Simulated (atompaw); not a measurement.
# Indium: generating and testing a PAW (atompaw) potential

Aim: build the potential from the settings below, then test how well it stands in for the atom: scattering, ghost states and the plane-wave cutoff that it needs.

Method: atompaw 4.2.0.5, PBE, scalar-relativistic.

## 1. Settings

Typed settings, in words:

- element: indium (In, Z = 49)
- type: PAW
- frozen core: [Kr] 4d10
- valence charge: 3
- reference configuration: 5s2 5p1
- partial waves: 5s (bound): rc 2.85 bohr; 5s channel at 2.65 Ry: rc 2.15 bohr; 5p (bound): rc 2.85 bohr; 5p channel at 4.6 Ry: rc 2.85 bohr; 5d channel at 0.25 Ry: rc 2.85 bohr; 5d channel at 2.75 Ry: rc 2.85 bohr
- local potential: troulliermartins scheme with l = 3 at 0.5 Ry, radius 2.40 bohr
- core correction: smooth core density matched at 1.55 bohr
- augmentation charge: besselshape compensation charge, radius 2.70 bohr; PAW radius 2.85 bohr; waves and projectors: custom rrkj gramschmidtortho

The outer shells as boxes (Hund's rule for the drawing; the calculation is spin-unpolarised):

```
[Kr] core
4d [↑↓][↑↓][↑↓][↑↓][↑↓]
5s [↑↓]
5p [↑ ][  ][  ]
```

The nodes and maxima of the atom's own shells, from an earlier all-electron run, set the scale for the radii.

All-electron outer shells of the reference configuration (PBE, scalar-relativistic, ld1.x):

```csv
shell,level (eV),outermost node (bohr),outermost maximum (bohr)
4p,-78.13,0.42,0.82
4d,-18.62,0.40,0.94
5s,-8.21,1.02,2.16
5p,-2.52,1.14,2.85
```

## 2. Generating the potential

Contents of In.input:

```
In 49
GGA-PBE scalarrelativistic loggrid 1500 logderivrange -3 5 201
5 5 4 0 0 0
5 1 1
0 0 0
c
c
c
c
v
c
c
c
v
c
c
2
2.85 2.70 2.40 1.55
y
2.65
n
y
4.6
n
y
0.25
y
2.75
n
custom rrkj gramschmidtortho besselshape
3 0.5 troulliermartins
2.85
2.15
2.85
2.85
2.85
2.85
PWSCFOUT
UPFDX 0.0125d0 UPFXMIN -7.d0 UPFZMESH 49.d0
END
```

Started as:

```
$ atompaw < In.input > In.log
```

What the program wrote to the file In (summary file):

```text
 Completed calculations for In (AE)

 Exchange-correlation type: GGA, Perdew-Burke-Ernzerhof

 Radial integration grid is logarithmic 
 r0 =   1.7725997E-04 h =   8.6857385E-03   n =      1500 rmax =   8.0000000E+01

 Scalar relativistic calculation

 AEatom converged in  29 iterations
   nz     =  49.00
   delta  =       9.695007957206E-16

 All Electron Orbital energies:         
  n  l      occupancy      energy
  1  0      2.0000000E+00 -2.0399100E+03
  2  0      2.0000000E+00 -3.0543362E+02
  3  0      2.0000000E+00 -5.7958662E+01
  4  0      2.0000000E+00 -8.7948217E+00
  5  0      2.0000000E+00 -6.0352993E-01
  2  1      6.0000000E+00 -2.7413736E+02
  3  1      6.0000000E+00 -4.7710524E+01
  4  1      6.0000000E+00 -5.7424632E+00
  5  1      1.0000000E+00 -1.8512190E-01
  3  2      1.0000000E+01 -3.1803706E+01
  4  2      1.0000000E+01 -1.3687844E+00

 Total energy
   Total                    :   -11763.27201506159508

 ---
 Completed calculations for In (SC)

 Exchange-correlation type: GGA, Perdew-Burke-Ernzerhof

 Radial integration grid is logarithmic 
 r0 =   1.7725997E-04 h =   8.6857385E-03   n =      1500 rmax =   8.0000000E+01

 Scalar relativistic calculation

 SCatom converged in   5 iterations
   nz     =  49.00
   delta  =       6.459069064829E-17

 Valence Electron Orbital energies:         
  n  l      occupancy      energy
   5  0      2.0000000E+00 -6.0352993E-01
   5  1      1.0000000E+00 -1.8512190E-01

 Total energy
   Total                    :   -11763.27201506546771
   Valence                  :     -320.95282390566018

 PAW parameters: 
       lmax =            2
         rc =    2.8729210779150920     
        irc =         1117
   rc_shape =    2.7034406379508469     
    rc_vloc =    2.4147670767205942     
    rc_core =    1.5505182939193762     
   Vloc: Norm-conserving Troullier-Martins with l= 3;e=   5.0000E-01
   Projector type: RRKJ pseudization + Gram-Schmidt ortho.
   Bessel compensation charge shape zeroed at   2.7034E+00

 Number of basis functions     6
 No.   n  nodes  l      Energy         Cp coeff         Occ
  1    5    4    0   -0.6035299E+00  0.1000000E+01  0.2000000E+01
  2  999    5    0    0.2650000E+01  0.5344252E-01  0.0000000E+00
  3    5    3    1   -0.1851219E+00  0.1000000E+01  0.1000000E+01
  4  999    4    1    0.4600000E+01  0.1082649E+00  0.0000000E+00
  5  999    2    2    0.2500000E+00  0.1000000E+01  0.0000000E+00
  6  999    3    2    0.2750000E+01  0.2001314E+00  0.0000000E+00

 Eigenvalues of overlap operator (in the basis of projectors):
    1        7.09528756E-02
    2        1.67403657E-01
    3        4.03048099E-01
    4        1.46512245E+00
    5        2.91052277E+00
    6        8.79048578E+00

 Orbital leakage outside PAW augmentation regions
   orb  is_core?  %out_of_sphere
   1 0    T           0.00
   2 0    T           0.00
   3 0    T           0.00
   4 0    T           0.00
   5 0    F          33.72
   2 1    T          -0.00
   3 1    T           0.00
   4 1    T           0.01
   5 1    F          66.93
   3 2    T           0.00
   4 2    T           0.97

 Summary of PAW energies
   Total valence energy     :   -320.95282742781967
   Smooth energy            :    -21.37622301603279
   One center               :   -299.57660441178689
   Smooth kinetic           :      1.51084210879391
   Vloc energy              :     -4.36828614857267
   Smooth exch-corr         :    -19.82220022830262
   One-center xc            :   -299.16874827712189
```

Run time: 2.6 s. Hardware: 1 thread of AMD EPYC 9R45, shared host.

Partial waves on a coarse radial grid (AE all-electron, PS pseudo):

```csv
r (bohr),5s AE,5s PS
0.110,-0.1099,0.0763
0.219,0.1808,0.1509
0.329,0.1431,0.2244
0.438,-0.0787,0.2945
0.548,-0.2592,0.3617
0.658,-0.3239,0.4247
0.767,-0.2862,0.4822
0.877,-0.1822,0.5349
0.987,-0.0470,0.5817
1.096,0.0936,0.6221
1.206,0.2274,0.6567
1.315,0.3444,0.6847
1.425,0.4438,0.7068
1.535,0.5241,0.7230
1.644,0.5858,0.7333
1.754,0.6319,0.7384
1.863,0.6635,0.7387
1.973,0.6834,0.7345
2.083,0.6931,0.7265
2.192,0.6943,0.7150
2.302,0.6886,0.7005
2.412,0.6774,0.6835
2.521,0.6620,0.6646
2.631,0.6429,0.6437
2.740,0.6214,0.6215
2.850,0.5978,0.5978
```

## 3. Does it scatter like the atom?

Taken from the files of the generation run. The phase is arctan(r·u′/u) with u = r·R, unwrapped, with energies in Ry. A pole is an energy at which the radial function vanishes at the test radius. The pseudo phase is shifted by a multiple of π to meet the all-electron one at the reference energy. Levels narrower than the energy grid can be missing from the poles. The last column is the largest difference on the grid between −1 and +1 Ry.

```tsv
channel	radius (bohr)	reference (Ry)	poles AE	poles PS	window around the reference with phases within 0.05 rad (Ry)	largest difference near zero (rad)
s	2.87	-0.60	0.42	-1.78, 0.43	above -1.7	0.002
p	2.87	-0.19	1.49	1.47	the whole range	0.003
d	2.87	0.25	-1.31, 3.45	0.68, 3.49	-0.9 to 0.5	2.972
```

Phases (rad) along the scan:

| E (Ry) | d AE | d PS | p AE | p PS |
| --- | --- | --- | --- | --- |
| -3.00 | 1.367 | -1.756 | 1.348 | 1.346 |
| -2.52 | 1.346 | -1.770 | 1.322 | 1.320 |
| -2.04 | 1.309 | -1.787 | 1.284 | 1.283 |
| -1.56 | 1.151 | -1.810 | 1.225 | 1.223 |
| -1.08 | -1.768 | -1.841 | 1.113 | 1.111 |
| -0.60 | -1.865 | -1.888 | 0.826 | 0.825 |
| -0.12 | -1.959 | -1.966 | -0.221 | -0.221 |
| 0.36 | -2.130 | -2.132 | -1.167 | -1.169 |
| 0.84 | -2.583 | -5.556 | -1.429 | -1.432 |
| 1.32 | -3.684 | -6.686 | -1.543 | -1.546 |
| 1.80 | -4.305 | -7.423 | -1.614 | -1.618 |
| 2.28 | -4.519 | -7.658 | -1.674 | -1.678 |
| 2.76 | -4.623 | -7.765 | -1.737 | -1.742 |
| 3.24 | -4.689 | -7.829 | -1.823 | -1.829 |
| 3.72 | -4.739 | -7.874 | -1.977 | -1.984 |
| 4.20 | -4.784 | -7.912 | -2.389 | -2.395 |
| 4.68 | -4.833 | -7.947 | -3.568 | -3.569 |

## 4. Plane-wave convergence, by spherical Bessel functions

A separate test, outside the generator: the pseudo-atom's Hamiltonian at the reference potential is diagonalised in spherical Bessel functions j_l(qr) that vanish at 20 bohr, with q² up to the cutoff.

All-electron valence levels (Ry): 5s -0.6035, 5p -0.1851. The lowest levels of each channel (Ry) by cutoff; the last column sums, over occupied levels, occupation times the distance from the level at 400 Ry. A positive value at high cutoff is not a bound level.

```
cutoff (Ry)     s #1     s #2     p #1    d #1    f #1  Σ f·Δε (mRy)
          6  -0.6034  -0.0268  -0.1848  0.0429  0.0989           0.5
          8  -0.6035  -0.0269  -0.1850  0.0429  0.0989           0.1
         10  -0.6036  -0.0269  -0.1851  0.0429  0.0989           0.0
        400  -1.7919  -0.6036  -0.1851  0.0429  0.0989           0.0
```

The sum stays within 10 mRy from 6 Ry or less and within 1 mRy from 6 Ry or less. The sum leaves out empty levels, which can need more. Ghost test: ghost state, bound below the all-electron valence or empty levels of the same l: s at -24.4 eV.

## 5. Outcome

| quantity | value |
| --- | --- |
| cutoffs for 10 and 1 mRy, occupied levels | 6 Ry or less and 6 Ry or less |
| bound ghosts | s at -24.38 eV |
| largest phase difference near zero energy, channels read | 2.972 rad |
| lowest eigenvalue of the overlap (Bessel basis) | 0.242 (p) |
| share of valence orbitals outside the PAW sphere | 5s 34 %, 5p 67 % |
| UPF file | written |

**Reading.** A bound ghost (s) makes it unfit for use: electrons can fall into a state that the atom doesn't have. The potential is soft on the atom: the looser tolerance needs 6 Ry or less. Near zero energy the largest phase difference among the channels read is 2.97 rad, in the d channel (at the energies tabulated). A step near π is an extra or missing state, not a misfit of shape. The pseudo curves have poles with no partner nearby in the atom's: s at -1.78 Ry, d at 0.68 Ry. At positive energy that is a spurious or a displaced resonance.
